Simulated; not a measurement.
# NbRu: one candidate structure, part 3 of 3

Where does NbRu go from the start given, TmNi type (Pnma, No. 62)?

DFT PBE, scalar-relativistic, plane waves, PAW.

## Step 4: Full relaxation

Contents of input.yaml:

```yaml
crystal:
  lattice:
    - [5.5786690949, 0.0, 0.0]
    - [0.0, 4.3928720216, 0.0]
    - [0.0, 0.0, 5.344261597]
  atoms:
    - { symbol: Nb, position: [0.1600244188, 0.25, 0.1315784856] }
    - { symbol: Nb, position: [0.3399755812, 0.75, 0.6315784856] }
    - { symbol: Nb, position: [0.6600244188, 0.25, 0.3684215144] }
    - { symbol: Nb, position: [0.8399755812, 0.75, 0.8684215144] }
    - { symbol: Ru, position: [0.0569749868, 0.25, 0.6667575312] }
    - { symbol: Ru, position: [0.4430250132, 0.75, 0.1667575312] }
    - { symbol: Ru, position: [0.5569749868, 0.25, 0.8332424688] }
    - { symbol: Ru, position: [0.9430250132, 0.75, 0.3332424688] }
basis:
  ecutwfc: 420
kpoints:
  mp_grid: { grid: [8, 8, 8] }
hamiltonian:
  xc: pbe
scf:
  occupations: { method: gaussian, width: 0.1 }
output:
  forces: true
  stress: true
  eigenvalues: true
relax:
  adjacent_minimum: "off"
  f_tol: 0.01
  max_steps: 80
  cell: { stress_tol: 0.05 }
```

The run is started by

```
> dft run input.yaml --threads 1 --pin off --max-ram 2560MiB --backend cpu --events-out ev --progress --plain --runs-dir out
```

Output:

```text
Warning: RAYON_NUM_THREADS=1 ignored (pool sized by the plan → 1); use --threads N
Engine: dft, aarch64-unknown-linux-gnu
Pseudopotentials: kind: paw
Pseudopotential: Nb, paw, valence charge 13, recommended cutoff 420 eV (normal), Nb.paw
Pseudopotential: Ru, paw, valence charge 16, recommended cutoff 420 eV (normal), Ru.paw
Functional definition: PBE
  parameter kappa = 0.804
  parameter beta = 0.06672455060314922
  exchange = pbe_x(kappa = kappa, mu = beta*pi^2/3)
  correlation = pbe_c(beta = beta)
Crystal: 8 atoms, lattice volume = 130.969 Å³
Basis set: ecut = 420 eV, 2541 PW (Γ), exchange–correlation on 80×60×72 points (8 copies of the dense FFT grid, shifted against one another)
Bands: 70, of which v1, the nominal top of the filled ones, is band 58 counted from 1 (57 counted from 0)
Symmetry: 8 space group operations
Space group: Pnma (ITA 62), of the structure as read, at distance tolerance 5.1e-5 Å
k-points: 125 of 512
Non-local potential: Nb, projectors of the file, l = 0: 3, l = 1: 2, l = 2: 2, l = 3: 1
Non-local potential: Ru, projectors of the file, l = 0: 3, l = 1: 2, l = 2: 2, l = 3: 1
PAW form: soft (Blöchl's): semilocal exchange-correlation on the pseudo side does not see the compensation charge
PAW one-centre angular grid: Nb, 590 points (default); XC on 64 Gauss nodes
PAW one-centre angular grid: Ru, 590 points (default); XC on 64 Gauss nodes
Initial density: superposition of atomic densities (neutral atoms: chi_scale 0, normalization atom), corrected by the library's trained network
Initial wavefunctions: pseudopotential atomic-orbital guess
Functional: x = pbe(κ = 0.804, μ = 0.2195149727645171), c = pbe(β = 0.06672455060314922)
SCF iter   1: F=—  HF=-41725.358307 eV  |F-HF|=—  |Δ(HF+E_count)|=         —  Δρ=6.55e-3  dr2=3.21e-2  ethr=1.77e-3  ⟨swp⟩=4.6  Hψ=26622  notcnv=0
preconditioner: auto → Kerker (q_TF=auto, 2.674 Å⁻¹)  [metal: Δε(μ)=0.009 eV  Ē_g=4.217 eV  σ=0.100 eV  W_gap=0.05  n_scr=42 (ndim 8)  ℏωp=23.4 eV  f_vac=0.000  D(μ)=6.14/eV (n_scr^D=48)]
SCF iter   2: F=—  HF=-41725.357555 eV  |F-HF|=—  |Δ(HF+E_count)|=   7.52e-4  Δρ=3.61e-3  dr2=1.05e-2  ethr=2.76e-5  ⟨swp⟩=2.0  Hψ=11592  notcnv=0
SCF iter   3: F=—  HF=-41725.356118 eV  |F-HF|=—  |Δ(HF+E_count)|=   1.44e-3  Δρ=5.33e-4  dr2=2.37e-4  ethr=9.08e-6  ⟨swp⟩=2.0  Hψ=11529  notcnv=0
SCF iter   4: F=—  HF=-41725.356095 eV  |F-HF|=—  |Δ(HF+E_count)|=   2.23e-5  Δρ=9.44e-5  dr2=6.09e-6  ethr=2.04e-7  ⟨swp⟩=2.5  Hψ=15377  notcnv=0
SCF iter   5: F=—  HF=-41725.356008 eV  |F-HF|=—  |Δ(HF+E_count)|=   8.75e-5  Δρ=3.03e-5  dr2=8.36e-7  ethr=5.25e-9  ⟨swp⟩=2.0  Hψ=11476  notcnv=0
SCF iter   6: F=—  HF=-41725.356008 eV  |F-HF|=—  |Δ(HF+E_count)|=   8.04e-8  Δρ=8.50e-6  dr2=1.01e-7  ethr=7.21e-10  ⟨swp⟩=2.0  Hψ=11679  notcnv=0
SCF iter   7: F=-41725.356008 eV  HF=-41725.356008 eV  |F-HF|=5.68e-10  |Δ(HF+E_count)|=   3.30e-9  Δρ=2.11e-6  dr2=3.78e-9  ethr=8.62e-11  ⟨swp⟩=6.9  Hψ=27626  notcnv=0
SCF 1 converged in 7 iterations: F = -41725.356008 eV  dr2 = 3.78e-9
relax step   1: F+E_penalty+E_count = -41725.35600798 eV  Δ(F+E_penalty+E_count) = +0.000e0 eV  max|allowed force component| = 4.189e-2 eV/Å  Δτ_max = 0.0000 Å  P = -0.153 GPa  Ω = 130.969 Å³  (7 SCF iters, dr2 threshold 1.00e-7 eV, accepted)
Crystal: 8 atoms, lattice volume = 130.611 Å³
Initial density: handed on by an earlier stage of this run
Initial wavefunctions: those handed on with the density
iter 1 solved again at ethr=3.80e-6 eV; its pass at ethr=3.10e-3 eV (dr2=4.41e-3 eV) is discarded
SCF iter   1: F=—  HF=-41725.357679 eV  |F-HF|=—  |Δ(HF+E_count)|=         —  Δρ=1.95e-3  dr2=4.46e-3  ethr=3.80e-6  ⟨swp⟩=3.0  Hψ=36905  notcnv=0
preconditioner: auto → Kerker (q_TF=auto, 2.675 Å⁻¹)  [metal: Δε(μ)=0.007 eV  Ē_g=4.234 eV  σ=0.100 eV  W_gap=0.04  n_scr=42 (ndim 8)  ℏωp=23.4 eV  f_vac=0.000  D(μ)=6.36/eV (n_scr^D=56)]
SCF iter   2: F=—  HF=-41725.357228 eV  |F-HF|=—  |Δ(HF+E_count)|=   4.51e-4  Δρ=1.01e-3  dr2=9.90e-4  ethr=3.80e-6  ⟨swp⟩=1.0  Hψ=8750  notcnv=0
SCF iter   3: F=—  HF=-41725.357082 eV  |F-HF|=—  |Δ(HF+E_count)|=   1.46e-4  Δρ=1.80e-4  dr2=3.70e-5  ethr=8.54e-7  ⟨swp⟩=2.3  Hψ=14104  notcnv=0
SCF iter   4: F=—  HF=-41725.356974 eV  |F-HF|=—  |Δ(HF+E_count)|=   1.09e-4  Δρ=3.46e-5  dr2=1.31e-6  ethr=3.19e-8  ⟨swp⟩=2.6  Hψ=11639  notcnv=0
iter 5 did not close the SCF: its close was put off for the readings that it lacked (scf_convergence_deferred on its scf_iter line)
SCF iter   5: F=-41725.356973 eV  HF=-41725.356973 eV  |F-HF|=2.31e-8  |Δ(HF+E_count)|=   1.41e-7  Δρ=7.66e-6  dr2=6.43e-8  ethr=1.13e-9  ⟨swp⟩=2.0  Hψ=15986  notcnv=0
SCF iter   6: F=-41725.356973 eV  HF=-41725.356973 eV  |F-HF|=6.26e-10  |Δ(HF+E_count)|=   9.01e-9  Δρ=1.71e-6  dr2=2.57e-9  ethr=5.54e-11  ⟨swp⟩=2.0  Hψ=26638  notcnv=0
SCF 2 converged in 6 iterations: F = -41725.356973 eV  dr2 = 2.57e-9
relax step   2: F+E_penalty+E_count = -41725.35697336 eV  Δ(F+E_penalty+E_count) = -9.654e-4 eV  max|allowed force component| = 4.542e-2 eV/Å  Δτ_max = 0.0090 Å  P = +0.373 GPa  Ω = 130.611 Å³  energy of the carried Pulay correction = +1.082e-4 eV  (6 SCF iters, dr2 threshold 2.71e-7 eV, accepted)
Crystal: 8 atoms, lattice volume = 130.753 Å³
iter 1 solved again at ethr=5.59e-7 eV; its pass at ethr=3.10e-3 eV (dr2=6.49e-4 eV) is discarded
SCF iter   1: F=—  HF=-41725.357691 eV  |F-HF|=—  |Δ(HF+E_count)|=         —  Δρ=1.02e-3  dr2=7.11e-4  ethr=5.59e-7  ⟨swp⟩=3.0  Hψ=36173  notcnv=0
preconditioner: auto → Kerker (q_TF=auto, 2.674 Å⁻¹)  [metal: Δε(μ)=0.007 eV  Ē_g=4.230 eV  σ=0.100 eV  W_gap=0.04  n_scr=42 (ndim 8)  ℏωp=23.4 eV  f_vac=0.000  D(μ)=6.35/eV (n_scr^D=56)]
SCF iter   2: F=—  HF=-41725.357576 eV  |F-HF|=—  |Δ(HF+E_count)|=   1.16e-4  Δρ=5.81e-4  dr2=2.32e-4  ethr=5.59e-7  ⟨swp⟩=1.0  Hψ=8750  notcnv=0
SCF iter   3: F=—  HF=-41725.357404 eV  |F-HF|=—  |Δ(HF+E_count)|=   1.72e-4  Δρ=7.73e-5  dr2=5.06e-6  ethr=2.00e-7  ⟨swp⟩=2.0  Hψ=12162  notcnv=0
iter 4 did not close the SCF: its close was put off for the readings that it lacked (scf_convergence_deferred on its scf_iter line)
SCF iter   4: F=-41725.357403 eV  HF=-41725.357403 eV  |F-HF|=8.42e-8  |Δ(HF+E_count)|=   8.18e-7  Δρ=1.45e-5  dr2=2.18e-7  ethr=4.36e-9  ⟨swp⟩=2.3  Hψ=14939  notcnv=0
iter 5 did not close the SCF: its close was put off for the readings that it lacked (scf_convergence_deferred on its scf_iter line)
SCF iter   5: F=-41725.357403 eV  HF=-41725.357403 eV  |F-HF|=3.62e-9  |Δ(HF+E_count)|=   3.41e-9  Δρ=3.58e-6  dr2=1.40e-8  ethr=1.88e-10  ⟨swp⟩=2.8  Hψ=14324  notcnv=0
SCF iter   6: F=-41725.357403 eV  HF=-41725.357403 eV  |F-HF|=1.31e-10  |Δ(HF+E_count)|=  5.68e-10  Δρ=9.96e-7  dr2=6.23e-10  ethr=1.21e-11  ⟨swp⟩=1.5  Hψ=25446  notcnv=0
SCF 3 converged in 6 iterations: F = -41725.357403 eV  dr2 = 6.23e-10
relax step   3: F+E_penalty+E_count = -41725.35740326 eV  Δ(F+E_penalty+E_count) = -4.299e-4 eV  max|allowed force component| = 2.515e-2 eV/Å  Δτ_max = 0.0053 Å  P = +0.080 GPa  Ω = 130.753 Å³  energy of the carried Pulay correction = +6.520e-5 eV  (6 SCF iters, dr2 threshold 4.14e-7 eV, accepted)
[... 12 lines left out ...]
relax step   4: F+E_penalty+E_count = -41725.35773014 eV  Δ(F+E_penalty+E_count) = -3.269e-4 eV  max|allowed force component| = 1.292e-2 eV/Å  Δτ_max = 0.0022 Å  P = -0.068 GPa  Ω = 130.813 Å³  energy of the carried Pulay correction = +4.705e-5 eV  (6 SCF iters, dr2 threshold 1.19e-7 eV, accepted)
[... 11 lines left out ...]
relax step   5: F+E_penalty+E_count = -41725.35825532 eV  Δ(F+E_penalty+E_count) = -5.252e-4 eV  max|allowed force component| = 9.151e-3 eV/Å  Δτ_max = 0.0083 Å  P = +0.003 GPa  Ω = 130.706 Å³  energy of the carried Pulay correction = +7.934e-5 eV  (6 SCF iters, dr2 threshold 9.57e-8 eV, accepted)
[... 11 lines left out ...]
relax step   6: F+E_penalty+E_count = -41725.35931844 eV  Δ(F+E_penalty+E_count) = -1.063e-3 eV  max|allowed force component| = 7.318e-3 eV/Å  Δτ_max = 0.0202 Å  P = -0.071 GPa  Ω = 130.517 Å³  energy of the carried Pulay correction = +1.367e-4 eV  (6 SCF iters, dr2 threshold 4.49e-8 eV, accepted)
[... 10 lines left out ...]
relax step   7: F+E_penalty+E_count = -41725.35956894 eV  Δ(F+E_penalty+E_count) = -2.505e-4 eV  max|allowed force component| = 2.884e-3 eV/Å  Δτ_max = 0.0110 Å  P = +0.005 GPa  Ω = 130.368 Å³  energy of the carried Pulay correction = +1.818e-4 eV  (6 SCF iters, dr2 threshold 3.98e-8 eV, accepted)
Initial wavefunctions: pseudopotential atomic-orbital guess (no wavefunctions were taken with the density)
iter 1 solved again at ethr=2.08e-7 eV; its pass at ethr=3.10e-3 eV (dr2=2.41e-4 eV) is discarded
SCF iter   1: F=—  HF=-41725.359479 eV  |F-HF|=—  |Δ(HF+E_count)|=         —  Δρ=4.00e-5  dr2=2.86e-7  ethr=2.08e-7  ⟨swp⟩=3.0  Hψ=50690  notcnv=0
preconditioner: auto → Kerker (q_TF=auto, 2.676 Å⁻¹)  [metal: Δε(μ)=0.010 eV  Ē_g=4.216 eV  σ=0.100 eV  W_gap=0.05  n_scr=38 (ndim 8)  ℏωp=23.5 eV  f_vac=0.000  D(μ)=6.62/eV (n_scr^D=64)]
SCF iter   2: F=—  HF=-41725.359359 eV  |F-HF|=—  |Δ(HF+E_count)|=   1.20e-4  Δρ=1.97e-5  dr2=6.13e-8  ethr=2.46e-10  ⟨swp⟩=2.3  Hψ=16242  notcnv=0
SCF iter   3: F=—  HF=-41725.359359 eV  |F-HF|=—  |Δ(HF+E_count)|=   1.83e-7  Δρ=2.14e-6  dr2=1.14e-9  ethr=5.29e-11  ⟨swp⟩=2.1  Hψ=15849  notcnv=0
iter 4 did not close the SCF: its close was put off for the readings that it lacked (scf_convergence_deferred on its scf_iter line)
SCF iter   4: F=-41725.359359 eV  HF=-41725.359359 eV  |F-HF|=4.37e-11  |Δ(HF+E_count)|=   2.18e-9  Δρ=3.40e-7  dr2=5.32e-11  ethr=1.00e-12  ⟨swp⟩=2.0  Hψ=12355  notcnv=0
iter 5 did not close the SCF: its close was put off for the readings that it lacked (scf_convergence_deferred on its scf_iter line)
SCF iter   5: F=-41725.359359 eV  HF=-41725.359359 eV  |F-HF|=0.00e0  |Δ(HF+E_count)|=  4.37e-11  Δρ=6.70e-8  dr2=3.25e-12  ethr=1.00e-12  ⟨swp⟩=1.0  Hψ=8750  notcnv=0
iter 6 did not close the SCF: its close was put off for the readings that it lacked (scf_convergence_deferred on its scf_iter line)
SCF iter   6: F=-41725.359359 eV  HF=-41725.359359 eV  |F-HF|=1.46e-11  |Δ(HF+E_count)|=    0.00e0  Δρ=1.46e-8  dr2=2.65e-13  ethr=1.00e-12  ⟨swp⟩=1.0  Hψ=8750  notcnv=0
iter 7 did not close the SCF: its close was put off for the readings that it lacked (scf_convergence_deferred on its scf_iter line)
SCF iter   7: F=-41725.359359 eV  HF=-41725.359359 eV  |F-HF|=7.28e-12  |Δ(HF+E_count)|=  7.28e-12  Δρ=3.82e-9  dr2=1.96e-14  ethr=1.00e-12  ⟨swp⟩=1.0  Hψ=8750  notcnv=0
SCF iter   8: F=-41725.359359 eV  HF=-41725.359359 eV  |F-HF|=1.46e-11  |Δ(HF+E_count)|=  7.28e-12  Δρ=7.52e-10  dr2=5.40e-16  ethr=1.00e-12  ⟨swp⟩=2.0  Hψ=18621  notcnv=0
SCF 8 converged in 8 iterations: F = -41725.359359 eV  dr2 = 5.40e-16
relax step   8: F+E_penalty+E_count = -41725.35935896 eV  Δ(F+E_penalty+E_count) = +2.100e-4 eV  max|allowed force component| = 2.910e-3 eV/Å  Δτ_max = 0.0000 Å  P = +0.006 GPa  Ω = 130.368 Å³  stress off target by 3.15e-2 GPa  SCF on the basis re-selected at this cell (its energy is not comparable with the rows above)  (8 SCF iters)
basis re-selected at this cell: Δ(F+E_penalty+E_count) = +2.100e-4 eV, ΔP = +0.001 GPa vs the last step (what re-selecting the basis moved, of the pressure what is left beyond the Pulay correction that the steps carried, after the strain that the cell walked since its last selection, with what the two solves' SCF thresholds leave and, on support functions, any second-order correction that the steps lacked; it is no measure of the basis error at this ecutwfc). This SCF's stress stands 3.15e-2 GPa from its target on what of the cell is left free (relax.cell.stress_tol is 5.00e-2 GPa) and its largest allowed force component is 2.91e-3 eV/Å (relax.f_tol is 1.00e-2 eV/Å): within both
SCF converged after 8 iterations
Free energy (F): -41725.359359 eV
Harris-Foulkes:  -41725.359359 eV  (|F-HF|=1.46e-11)
Internal energy: -41725.326240 eV  (E = F + TS)
E sigma→0 (E₀):  -41725.342799 eV
Entropy (-TS):   -0.033119 eV (-4.140 meV/atom)
Fermi energy:    19.711907 eV
--- Per-component energies (eV) ---
  E_band       = -633.991435
  E_kinetic    = 3639.461659
  E_local      = -8680.449764  (includes V_loc(G=0)·N_el)
  E_nonlocal   = 1850.299774
  E_hartree    = 2842.919144
  E_xc         = -1465.499699
  E_vxc        = -1810.025108  (∫ρ·V_xc dr)
  E_paw        = -26137.236524  (= ΣΔE_a)
  E_vpaw       = -1319.115582  (= ΣTr[D̂ρ^β])
  E_aug_tail   = -0.000701  (compensation charges beyond the density's cutoff)
  E_ewald      = -13774.820129
  E_smearing   = -0.033119  (= −TS)
  E_closure    = -0.000000  (closes the sum)
  Σ components = -41725.359359   (vs F -41725.359359, Δ=0.00e0)
--- Forces (eV/Å), atoms counted from 1 ---
  atom   1  Nb     0.00135744    -0.00000000    -0.00290994
  atom   2  Nb    -0.00135744     0.00000000    -0.00290994
  atom   3  Nb     0.00135744    -0.00000000     0.00290994
  atom   4  Nb    -0.00135744     0.00000000     0.00290994
  atom   5  Ru     0.00001999     0.00000000     0.00097894
  atom   6  Ru    -0.00001999     0.00000000     0.00097894
  atom   7  Ru     0.00001999    -0.00000000    -0.00097894
  atom   8  Ru    -0.00001999    -0.00000000    -0.00097894
  max |Σ_I F_I| component: 3.04e-18 eV/Å
--- Stress (GPa, compression-positive) ---
       -0.010550       0.000000      -0.000000
        0.000000      -0.002223      -0.000000
       -0.000000      -0.000000       0.031508
  P = ⅓ Tr σ = 0.0062 GPa (0.062 kbar)
--- Band table (eV; the first three rows and the last of 125) ---
  k-point 0: bands = ["-52.7007", "-52.6778", "-52.6770", "-52.6553", "-35.3002", "-35.2545", "-35.2420", "-35.2148", "-22.8450", "-22.8347", "-22.8118", "-22.7680", "-22.7546", "-22.7343", "-22.6813", "-22.6691", "-22.6588", "-22.6270", "-22.6069", "-22.5936", "-11.6279", "-11.5214", "-11.4645", "-11.4002", "-11.3601", "-11.3444", "-11.3242", "-11.2725", "-11.2367", "-11.1989", "-11.1609", "-11.0730", "12.8426", "14.7606", "15.0628", "15.3040", "15.8495", "15.8544", "15.8929", "16.0544", "16.2379", "16.2725", "16.6332", "16.7683", "17.0027", "17.2454", "17.6187", "17.7724", "17.8556", "17.8945", "17.9464", "18.1449", "18.1798", "18.3042", "18.3784", "18.6112", "18.8437", "19.8562", "19.9232", "20.6099", "20.6527", "20.8223", "21.2431", "21.5802", "21.6133", "21.7262", "21.9505", "22.3053", "22.9374", "23.1848"]
  k-point 1: bands = ["-52.7003", "-52.6818", "-52.6731", "-52.6557", "-35.2994", "-35.2598", "-35.2377", "-35.2152", "-22.8444", "-22.8348", "-22.8101", "-22.7698", "-22.7536", "-22.7347", "-22.6790", "-22.6678", "-22.6575", "-22.6282", "-22.6064", "-22.5940", "-11.6266", "-11.5277", "-11.4625", "-11.4031", "-11.3560", "-11.3450", "-11.3267", "-11.2709", "-11.2378", "-11.2084", "-11.1577", "-11.0768", "12.9571", "14.8308", "15.1163", "15.3587", "15.6830", "15.9792", "16.0341", "16.0583", "16.1509", "16.2346", "16.6854", "16.7328", "16.8751", "17.3218", "17.5209", "17.8996", "17.9108", "17.9108", "17.9442", "18.1540", "18.1830", "18.2487", "18.3721", "18.6726", "18.7603", "19.8127", "19.9932", "20.6082", "20.7187", "20.7244", "20.8327", "21.1970", "21.5153", "21.8935", "22.2860", "22.3253", "22.8106", "23.2119"]
  k-point 2: bands = ["-52.6989", "-52.6861", "-52.6689", "-52.6570", "-35.2967", "-35.2688", "-35.2313", "-35.2165", "-22.8429", "-22.8353", "-22.8056", "-22.7747", "-22.7508", "-22.7362", "-22.6733", "-22.6649", "-22.6538", "-22.6314", "-22.6050", "-22.5954", "-11.6214", "-11.5446", "-11.4565", "-11.4112", "-11.3461", "-11.3440", "-11.3326", "-11.2664", "-11.2410", "-11.2333", "-11.1489", "-11.0874", "13.2854", "15.0106", "15.2676", "15.4922", "15.5045", "15.8811", "16.0238", "16.1295", "16.2305", "16.2996", "16.7096", "16.7233", "16.8246", "17.2021", "17.5756", "17.7349", "17.7932", "17.9105", "17.9433", "18.0433", "18.3336", "18.4490", "18.5376", "18.6704", "18.7625", "19.7046", "19.8535", "20.2117", "20.6334", "20.8469", "20.8877", "21.0136", "21.3451", "21.7311", "22.3642", "22.4091", "22.4957", "22.6911"]
  k-point 124: bands = ["-52.6776", "-52.6776", "-52.6776", "-52.6776", "-35.2548", "-35.2548", "-35.2548", "-35.2548", "-22.7961", "-22.7961", "-22.7961", "-22.7961", "-22.7149", "-22.7149", "-22.7149", "-22.7149", "-22.6275", "-22.6275", "-22.6275", "-22.6275", "-11.5208", "-11.5208", "-11.5208", "-11.5208", "-11.3073", "-11.3073", "-11.3073", "-11.3073", "-11.1916", "-11.1916", "-11.1916", "-11.1916", "15.5645", "15.5645", "15.5645", "15.5645", "15.8378", "15.8378", "15.8378", "15.8378", "16.5175", "16.5175", "16.5175", "16.5175", "16.9942", "16.9942", "16.9942", "16.9942", "18.1406", "18.1406", "18.1406", "18.1406", "18.6006", "18.6006", "18.6006", "18.6006", "19.5968", "19.5968", "19.5968", "19.5968", "20.8515", "20.8515", "20.8515", "20.8515", "21.2805", "21.2805", "21.2805", "21.2805", "22.7294", "22.7294"]
--- Relaxed structure (7 steps of the walk, 7 accepted, 1 SCFs on fresh bases) ---
  F+E_penalty+E_count = -41725.35935896 eV   max|allowed force component| = 2.910e-3 eV/Å   (the final SCF, on the basis selected at the relaxed cell)
  cell:  # Å, volume = 130.3684 Å³
    - [5.494034000678711, 0.0, 0.0]
    - [0.0, 4.415000343352726, 0.0]
    - [0.0, 0.0, 5.374651370654951]
  atoms:
    - { symbol: Nb, position: [0.155689193840068, 0.25000000000000006, 0.12918705665722527] }
    - { symbol: Nb, position: [0.34431080615993204, 0.7500000000000001, 0.6291870566572252] }
    - { symbol: Nb, position: [0.6556891938400679, 0.25000000000000006, 0.37081294334277465] }
    - { symbol: Nb, position: [0.844310806159932, 0.7500000000000001, 0.8708129433427746] }
    - { symbol: Ru, position: [0.06489917627302069, 0.25000000000000006, 0.6615965547861813] }
    - { symbol: Ru, position: [0.4351008237269793, 0.7500000000000001, 0.1615965547861813] }
    - { symbol: Ru, position: [0.5648991762730207, 0.25000000000000006, 0.8384034452138186] }
    - { symbol: Ru, position: [0.9351008237269794, 0.7500000000000001, 0.33840344521381877] }
```

Wall time 9.1 min (1 thread of Arm Neoverse V1, shared host); peak memory 0.96 GiB.

Relaxation path:

| step | E - E(step 1) (eV/cell) | largest force component (eV/Å) | pressure (GPa) | volume (Å³) |
| --- | --- | --- | --- | --- |
| 1 | 0.0000 | 0.0419 | -0.15 | 130.97 |
| 2 | -0.0010 | 0.0454 | 0.37 | 130.61 |
| 3 | -0.0014 | 0.0251 | 0.08 | 130.75 |
| 4 | -0.0017 | 0.0129 | -0.07 | 130.81 |
| 5 | -0.0022 | 0.0092 | 0.00 | 130.71 |
| 6 | -0.0033 | 0.0073 | -0.07 | 130.52 |
| 7 | -0.0036 | 0.0029 | 0.01 | 130.37 |
| 8 | -0.0034 | 0.0029 | 0.01 | 130.37 |

Step 1 is the start. Step 8 repeats the geometry before it on a plane-wave basis chosen anew for that cell, so its energy need not be comparable with the rows above.

|  | before | after | change |
| --- | --- | --- | --- |
| a (Å) | 5.579 | 5.494 | -1.5 % |
| b (Å) | 4.393 | 4.415 | +0.5 % |
| c (Å) | 5.344 | 5.375 | +0.6 % |
| volume (Å³/atom) | 16.37 | 16.30 | -0.5 % |
| shortest distance (Å) | 2.550 | 2.562 | +0.5 % |
| space group (0.01 Å) | Pnma | Pnma | same |

The run keeps the 8 symmetry operations of the start, so it could not have lowered the symmetry.

## Step 5: Results

The summary covers parts 1 to 3. Changes of volume or cell count from the first structure of part 1.

Formation energies count from the elements, computed with the same settings in runs not shown here.

| quantity | value |
| --- | --- |
| cell | a = 5.494 Å, b = 4.415 Å, c = 5.375 Å, α = 90.00°, β = 90.00°, γ = 90.00° |
| space group | Pnma (No. 62) |
| volume | 16.30 Å³/atom |
| gap on the mesh | none (metal) |
| formation energy from the elements | -0.181 eV/atom |

**Reading.** The space group stayed Pnma, and from the first guess the volume went from 17.11 to 16.30 Å³/atom. With -0.18 eV/atom it lies under the elements, which doesn't yet make it stable against other compounds of them.
